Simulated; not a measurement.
# HBrO (triplet): trial inputs and their diagnosis at distance Br1–H2 along a hydrogen transfer = 1.915 Å

1 input is run for HBrO (triplet) as typed; the log has to tell whether the result can be used and what must change.

Method: the settings change from run to run; program: unnamed code, Gaussian basis.

### Step 1. What is computed

The geometry derives from fragments relaxed apart (PBE0/def2-TZVP) and kept rigid, so it is no stationary point. A hydrogen atom is moved between rigid fragments. No spin-orbit coupling is included. The filled d shell of Br counts as core when cores are frozen.

3 atoms, charge 0, spin multiplicity 3.

Atoms are counted from 1 here; the program's logs count them from 0.

Bond lengths: H2–O3 1.188 Å.

Geometry (Å):

| atom | x (Å) | y (Å) | z (Å) |
| --- | --- | --- | --- |
| Br1 | 0.00000 | 0.00000 | -1.67267 |
| H2 | 0.00000 | 0.00000 | 0.24233 |
| O3 | 0.00000 | 0.00000 | 1.43033 |

### Step 2. Input 1

Input file in.yaml:

```yaml
crystal:
  periodic: [false, false, false]
  atoms:
    - {symbol: Br, position_ang: [0.000000, 0.000000, -1.672667]}
    - {symbol: H, position_ang: [0.000000, 0.000000, 0.242333]}
    - {symbol: O, position_ang: [0.000000, 0.000000, 1.430333]}
basis:
  gaussian: {orbitals: cc-pVDZ}
magnetization: {spin_polarized: false, initial_magnetization: 3}
correlation: {active_space: {window: {electrons: 10, orbitals: 8}}}
scf: {lower_state_search: off}
output: {forces: true}
```

On the command line:

```sh
dft run in.yaml --threads 1 --pin off --events-out ev --progress --plain --max-ram 2393MiB
```

The log of the run:

```text
Error: a molecule whose nuclei and cores have a total charge of 44 cannot have a net charge of 0 together with 3 unpaired electrons
```

It took 0.03 s on 1 thread of AMD EPYC 9R45, shared host.

What is wrong: The run was refused. The number of unpaired electrons doesn't fit the electron count. Cure: make charge and initial_magnetization agree.

### Step 3. Summary

| input | level | ended | cause | time |
| --- | --- | --- | --- | --- |
| 1 | CASSCF(10,8)/cc-pVDZ | refused | the number of unpaired electrons doesn't fit the electron count | 0.03 s |

1 refused.
